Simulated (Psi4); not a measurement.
# GeH3O2F (SMILES [OH][GeH]([OH])[F]) at SVWN5/def2-SVP

Aim: the energy change on altering one bond length of GeH3O2F at SVWN5/def2-SVP, from 2 runs. 

The calculation is run with Psi4 1.11.

### Step 1. The molecule

GeH3O2F: 7 atoms, total charge 0, spin state singlet. As SMILES, `[OH][GeH]([OH])[F]`. Geometry: relaxed at PBE0-D4/def2-TZVP. This is one conformer, not always the lowest.

Bond lengths: O1–Ge2 1.758 Å, Ge2–O3 1.748 Å, Ge2–F4 1.736 Å, O1–H5 0.961 Å, Ge2–H6 1.522 Å, O3–H7 0.961 Å. Angles: O1–Ge2–O3 108.4°, O1–Ge2–F4 104.7°, O3–Ge2–F4 110.1°, O1–Ge2–H6 116.0°, O3–Ge2–H6 108.9°, F4–Ge2–H6 108.5°, Ge2–O1–H5 112.4°, Ge2–O3–H7 112.8°.

### Step 2. A single-point energy at SVWN5/def2-SVP

The input, fgeh3o2.py:

```python
import psi4

psi4.set_memory('2200 MB')
psi4.set_num_threads(1)
psi4.core.set_output_file('psi4.out', False)

geom = psi4.geometry("""
0 1
O     -0.352900     1.140300    -0.859300
Ge    -0.107500    -0.026800     0.432400
O      1.518200    -0.656000     0.307600
F     -1.260300    -1.284500     0.113200
H     -1.209200     1.041800    -1.283900
H     -0.331400     0.485800     1.847500
H      1.804400    -0.768700    -0.603100
symmetry c1
""")

options = {'basis': 'def2-SVP', 'reference': 'rks', 'puream': True, 'e_convergence': 1e-09, 'd_convergence': 1e-08, 'scf_type': 'pk', 'dft_radial_points': 99, 'dft_spherical_points': 590}
psi4.set_options(options)

e, wfn = psi4.energy('scf', dft_functional={"name": "SVWN5", "x_functionals": {"LDA_X": {}}, "c_functionals": {"LDA_C_VWN": {}}}, molecule=geom, return_wfn=True)
psi4.oeprop(wfn, 'LOWDIN_CHARGES', 'DIPOLE', 'QUADRUPOLE')
print('E =', round(e, 9))
```

The run is started by

```
$ python fgeh3o2.py
```

psi4.out:

```text
[...]
  Running in c1 symmetry.
[...]
  Nuclear repulsion =  327.327915065786726
[...]
  Multiplicity = 1
[...]
  Nalpha       = 30
  Nbeta        = 30
[...]
    Number of basis functions: 89
[...]
   @RKS iter   1: -2322.43120667345329   -1.83081e+00   2.83080e-02 DIIS/ADIIS
[...]
   @RKS iter  12: -2323.86243466869882   -2.27374e-12   5.64015e-09 DIIS
[...]
    Orbital Energies [Eh]
    ---------------------
    Doubly Occupied:
       1A   -396.317067     2A    -49.108505     3A    -43.793118
       4A    -43.792502     5A    -43.791997     6A    -24.064495
       7A    -18.618328     8A    -18.618231     9A     -5.988502
      10A     -4.226362    11A     -4.224629    12A     -4.222277
      13A     -1.162841    14A     -1.156547    15A     -1.150095
      16A     -1.147971    17A     -1.147610    18A     -1.008819
      19A     -0.901184    20A     -0.881137    21A     -0.540137
      22A     -0.459882    23A     -0.426929    24A     -0.383115
      25A     -0.354453    26A     -0.335575    27A     -0.318982
      28A     -0.305079    29A     -0.283484    30A     -0.275436
[...]
  @RKS Final Energy: -2323.86243466869882
   => Energetics <=
    Nuclear Repulsion Energy =            327.3279150657867262
    One-Electron Energy =               -3894.6277320656454322
    Two-Electron Energy =                1346.4017261319720546
    DFT Exchange-Correlation Energy =    -102.9643438008118608
    Empirical Dispersion Energy =           0.0000000000000000
    VV10 Nonlocal Energy =                  0.0000000000000000
    Total Energy =                      -2323.8624346686988247
[...]
 Multipole Moments:
 ------------------------------------------------------------------------------------
     Multipole            Electronic (a.u.)      Nuclear  (a.u.)        Total (a.u.)
 ------------------------------------------------------------------------------------
 L = 1.  Multiply by 2.5417464519 to convert [e a0] to [Debye]
 Dipole X            :         -1.8593360            1.6887256           -0.1706105
 Dipole Y            :         -0.8195131            1.1295519            0.3100388
 Dipole Z            :          2.3863172           -2.7204787           -0.3341615
 Magnitude           :                                                    0.4867195
 L = 2.  Multiply by 1.3450342976 to convert [e a0^2] to [Debye ang]
 Quadrupole XX       :       -161.8193618          137.4569328          -24.3624291
 Quadrupole XY       :         -2.5384769            0.0070517           -2.5314252
[...]
```

Standard output:

```text
E = -2323.862434669
```

Run time: 6.6 s. Hardware: 1 thread of Intel Xeon 6975P-C (Granite Rapids), shared host; peak memory 0.55 GiB.

### Step 3. The distorted shape: energy and forces at SVWN5/def2-SVP

The input, fgeh3o2.xyz:

```xyz
7
FGeH3O2
O      0.569370     2.146492    -0.603932
Ge     0.814770     0.979392     0.687768
O      2.440470     0.350192     0.562968
F     -1.260300    -1.284500     0.113200
H     -0.286930     2.047992    -1.028532
H      0.590870     1.491992     2.102868
H      2.726670     0.237492    -0.347732
```

The input, calc.py:

```python
import psi4

psi4.set_memory(2200000000)
psi4.set_num_threads(1)
psi4.core.set_output_file('run.log', False)

with open('fgeh3o2.xyz') as f:
    atoms = ''.join(f.readlines()[2:])
m = psi4.geometry('0 1\n' + atoms + 'symmetry c1')

options = {'basis': 'def2-SVP', 'reference': 'rks', 'puream': True, 'e_convergence': 1e-09, 'd_convergence': 1e-08, 'scf_type': 'pk', 'dft_radial_points': 99, 'dft_spherical_points': 590}
psi4.set_options(options)

E, wfn = psi4.gradient("scf", dft_functional={"name": "SVWN5", "x_functionals": {"LDA_X": {}}, "c_functionals": {"LDA_C_VWN": {}}}, return_wfn=True)
psi4.oeprop(wfn, "QUADRUPOLE", "MAYER_INDICES", "LOWDIN_CHARGES")
print('gradient / Eh bohr^-1')
print(E.np.round(6))
print(f'energy = {wfn.energy():.10f} Eh')
```

The run is started by

```
$ python calc.py
```

run.log:

```text
[...]
  Running in c1 symmetry.
[...]
  Nuclear repulsion =  278.769474699816669
[...]
  Multiplicity = 1
[...]
  Nalpha       = 30
  Nbeta        = 30
[...]
    Number of basis functions: 89
[...]
   @RKS iter   1: -2322.26280434663295   -2.05900e+00   2.80091e-02 DIIS/ADIIS
[...]
   @RKS iter  24: -2323.69362734262131   -4.09273e-12   2.88279e-09 DIIS
[...]
  @RKS Final Energy: -2323.69362734262131
   => Energetics <=
    Nuclear Repulsion Energy =            278.7694746998166693
    One-Electron Energy =               -3796.5247206311605623
    Two-Electron Energy =                1296.8658634750088368
    DFT Exchange-Correlation Energy =    -102.8042448862864831
    Empirical Dispersion Energy =           0.0000000000000000
    VV10 Nonlocal Energy =                  0.0000000000000000
    Total Energy =                      -2323.6936273426213120
[...]
  -Total Gradient:
     Atom            X                  Y                   Z
    ------   -----------------  -----------------  -----------------
       1       -0.014804583929     0.007424982075    -0.012172194540
       2        0.013713630798     0.023939124627     0.016688893829
       3        0.013659038189    -0.004634398878    -0.018621410756
       4       -0.027646954067    -0.031679120121    -0.006880323405
       5        0.017643422155     0.000807401737     0.009140479883
       6        0.002727336945     0.001223635477    -0.006004652826
       7       -0.005292389651     0.002952210033     0.017840454068
[...]
 Multipole Moments:
 ------------------------------------------------------------------------------------
     Multipole            Electronic (a.u.)      Nuclear  (a.u.)        Total (a.u.)
 ------------------------------------------------------------------------------------
 L = 1.  Multiply by 2.5417464519 to convert [e a0] to [Debye]
 Dipole X            :         -0.4340156            1.5321723            1.0981567
 Dipole Y            :          0.7164093            0.9587532            1.6751625
 Dipole Z            :          2.6589186           -2.7638268           -0.1049082
 Magnitude           :                                                    2.0057725
 L = 2.  Multiply by 1.3450342976 to convert [e a0^2] to [Debye ang]
 Quadrupole XX       :       -258.3427228          230.2649424          -28.0777804
 Quadrupole XY       :       -104.9836415           97.5349296           -7.4487119
[...]
```

The script printed:

```text
gradient / Eh bohr^-1
[[-0.014805  0.007425 -0.012172]
 [ 0.013714  0.023939  0.016689]
 [ 0.013659 -0.004634 -0.018621]
 [-0.027647 -0.031679 -0.00688 ]
 [ 0.017643  0.000807  0.00914 ]
 [ 0.002727  0.001224 -0.006005]
 [-0.005292  0.002952  0.01784 ]]
energy = -2323.6936273426 Eh
```

It took 12 s on 1 thread of Intel Xeon 6975P-C (Granite Rapids), shared host; peak memory 0.53 GiB.

### Step 4. What came out

At SVWN5/def2-SVP:

| quantity | value |
| --- | --- |
| first shape: total energy | -2323.86243 Eh |
| first shape: dipole moment | 1.24 D |
| first shape: HOMO energy | -7.50 eV |
| first shape: LUMO energy | -0.72 eV |
| first shape: HOMO–LUMO gap | 6.78 eV |
| distorted shape: total energy | -2323.69363 Eh |
| distorted shape: dipole moment | 5.10 D |
| distorted shape: HOMO energy | -5.16 eV |
| distorted shape: LUMO energy | -4.71 eV |
| distorted shape: HOMO–LUMO gap | 0.45 eV |
| distorted shape: largest force on an atom | 2.191 eV/Å |
| energy change with the Ge2–F4 bond stretched from 1.736 to 3.124 Å | 4.593 eV |

One bond (distorted shape) is far stretched, which a spin-restricted single reference describes badly; a broken-symmetry solution may lie lower. With the Ge2–F4 bond stretched from 1.736 to 3.124 Å the energy rises by 4.59 eV (106 kcal/mol). The first shape isn't relaxed at this level, so the change isn't measured from a minimum. A restricted reference can't describe the breaking bond well at this length.
